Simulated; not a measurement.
# What each level of theory costs: C8H6S2, SMILES c1csc(c1)c1cccs1, on Neoverse N1 cores, threads left to the program

The runs below are of the program on an Arm Neoverse N1 node (56 of its 64 cores, memory capped at 64 GiB); a node with eight NVIDIA H100 80GB cards and 96 AMD EPYC 7R13 cores; a node with four NVIDIA GB300 Max-Q cards and 144 Grace (Neoverse V2) cores; a node with four NVIDIA GB200 cards and 144 Grace (Neoverse V2) cores, one at a time and with no other job on the machine; times are wall-clock times from launch to exit. Times and memory are rounded to two significant figures, and ratios are formed from the unrounded values. A row is a single run, so small differences between rows aren't established. System services beside the runs took up to 4 cores (rounded up). Runs with a thread on every core shared the cores with them. Precision is the program's default, which can work at lower precision in parts of a run. Card memory is the largest of readings taken every 0.4 s, so short peaks can be missed, and it isn't given for runs under about 3 s. It shows what a run took, which needn't be the least that it can run in: the program holds more work at once where threads and free memory allow. The program fits or factors the two-electron integrals of a Gaussian basis by default. It has two schemes, and a run can build a set of factors by either or by both: the log gives each set's size, with a bound on the integrals' error for one scheme and none for the other.

The first rung is HF.

Commands are shown without the flags for output files and display.

| Quantity | Value |
| --- | --- |
| atoms | 16 |
| electrons | 86 |
| basis | def2-svp |
| basis functions | 178 |
| integral factors (in one run; the count can differ a little by machine) | 1798 (error up to 1.3e-3 eV) |

Input used:

```yaml
crystal:
  periodic: [false, false, false]
  atoms:
    - { symbol: C, position_ang: [-2.8800, -0.5900, 0.5200] }
    - { symbol: C, position_ang: [-3.1900, 0.6900, 0.1300] }
    - { symbol: S, position_ang: [-1.8000, 1.5800, -0.3200] }
    # ... 12 more atoms, left out here ...
    - { symbol: H, position_ang: [3.9300, 1.5200, -0.9600] }
basis:
  gaussian: { orbitals: def2-svp }
hamiltonian: { xc: hf }
```

Command for every rung:

```bash
taskset -c 8-63 dft run input.yaml --backend cpu --max-ram 64GiB
```

Lines that stand in the other rungs' inputs in place of, or beside, those above:

```yaml
# PBE
hamiltonian: { xc: pbe }
# r2SCAN
hamiltonian: { xc: r2scan }
# PBE0
hamiltonian: { xc: pbe0 }
# wB97M-V
hamiltonian: { xc: { name: wB97M-V } }
# MP2
correlation: { method: mp2 }
# (no hamiltonian line)
# RPA on PBE0
hamiltonian: { xc: pbe0 }
correlation: { method: rpa }
# CCSD(T)
correlation: { method: ccsd_t }
# (no hamiltonian line)
```

| level | wall time | stage clocks | of them the mean-field stage | outside them | integral factors | SCF iterations | threads | host memory (GiB) | remarks |
| --- | --- | --- | --- | --- | --- | --- | --- | --- | --- |
| HF | 0.84 s | 0.76 s |  | 0.079 s | 1798 (error up to 1.3e-3 eV) | 12 | 56 | 0.59 |  |
| PBE | 0.97 s | 0.86 s |  | 0.11 s | 2022 (no error bound) | 23 | 56 | 0.45 |  |
| PBE0 | 1.1 s | 0.97 s |  | 0.10 s | 2028 (no error bound) | 19 | 56 | 0.69 |  |
| MP2 | 1.3 s | 1.3 s | 1.2 s | 0.084 s | 1798 (error up to 1.3e-3 eV) | 17 | 56 | 0.69 | restricted state unstable |
| r2SCAN | 1.8 s | 1.7 s |  | 0.11 s | 2022 (no error bound) | 23 | 56 | 0.57 |  |
| RPA on PBE0 | 2.1 s | 1.9 s | 1.5 s | 0.13 s | 1798 (error up to 1.3e-3 eV) | 22 | 56 | 0.72 |  |
| CCSD(T) | 15 s | 14 s | 1.3 s | 0.42 s | 1798 (error up to 1.3e-3 eV) | 24 | 56 | 2.6 | restricted state unstable |

The stage clocks are the program's own, summed: the mean-field stage and the correlated steps. The mean-field stage is one clock over all work up to the reference state: integrals, SCF, tests for a lower state where a run makes them, the wait for a card to open. The correlated steps include the solver's set-up, and in some runs a step that the program's clock calls full_ci_increment. Outside lie the rest of start-up and exit.

SCF iterations count the mean-field evaluations that the program logged over all starts and steps, those after a first convergence included. Functionals ending in -V hold the non-local VV10 term, a sum over pairs of grid points whose cost follows the grid and not the basis. Correlated methods freeze the cores.

«restricted state unstable»: the stability test found that unrestricted orbitals would lower the mean field; the run kept the restricted one. A row without this remark may not have been tested.

The logs of these runs don't tell the arithmetic, which the program chooses by machine, so the machines needn't compute or store alike. On CPUs coupled cluster can use a molecule's symmetry and on cards it can't; its CPU runs here are of geometries without exact symmetry.

The correlated rungs have a mean-field stage of their own, with their own integral factors and tests, which can cost more than the first rung's, so the added time isn't the cost of correlation alone.

Of the 15 s of CCSD(T), the CCSD cycles take 4.7 s and (T) 7.4 s.

The first rung takes only 0.84 s, 0.76 s of it on the stage clocks, in a single run. That is too short to divide by, since fixed costs and noise weigh heavily on it, so no ratios to it are given. The cost of one level against another in a larger system can differ much from what these times suggest.

The same inputs on other machines (1 × H100: dft run input.yaml --backend cuda --devices 1; 1 × GB300: dft run input.yaml --backend cuda --devices 1; 1 × GB200: dft run input.yaml --backend cuda --devices 1). Wall time, with the stage clocks in brackets, then large parts of it, card memory and remarks (warnings on the input's settings that the first machine's log also gives are left out). A blank cell is a run that wasn't made, didn't finish or can't be compared:

| level | 1 × H100 | 1 × GB300 | 1 × GB200 |
| --- | --- | --- | --- |
| CCSD(T) | 2.8 s (1.7 s; mean-field stage 0.85 s; restricted state unstable) | 4.2 s (3.5 s; mean-field stage 2.4 s; clock full_ci_increment 0.48 s; 5.6 GiB; restricted state unstable) | 3.6 s (3.0 s; mean-field stage 1.9 s; clock full_ci_increment 0.46 s; 4.5 GiB; restricted state unstable) |
| HF | 1.7 s (0.64 s) | 1.9 s (1.2 s) | 2.3 s (1.2 s) |
| MP2 | 1.8 s (0.73 s; mean-field stage 0.72 s; restricted state unstable) | 2.9 s (1.9 s; mean-field stage 1.9 s; restricted state unstable) | 2.3 s (1.6 s; mean-field stage 1.6 s; restricted state unstable) |
| PBE | 2.0 s (0.82 s) | 2.5 s (1.9 s) | 2.3 s (1.7 s) |
| PBE0 | 1.8 s (0.76 s) | 2.7 s (2.0 s) | 2.2 s (1.6 s) |
| RPA on PBE0 | 2.5 s (1.3 s; mean-field stage 1.0 s) | 3.7 s (2.9 s; mean-field stage 2.7 s; 2.7 GiB) | 2.6 s (2.0 s; mean-field stage 1.9 s) |
| r2SCAN | 2.0 s (0.92 s) | 3.9 s (3.2 s; 1.9 GiB) | 2.5 s (1.9 s) |
| wB97M-V | 2.3 s (1.3 s) | 4.8 s (4.1 s; 2.7 GiB) | 2.9 s (2.3 s) |

On some of these machines the first rung is short, so ratios to it would be rough, and on cards its stage clocks hold the wait for the card to open.

Q: How long does wB97M-V take on Neoverse N1 cores, threads left to the program?

A: 2.8 s, against 0.84 s for the first rung, in 19 SCF iterations against 12; peak host memory 1.0 GiB. Its integral factors: 2022 (no error bound) and 459 (error up to 8.1e-6 eV); in the first rung: 1798 (error up to 1.3e-3 eV).
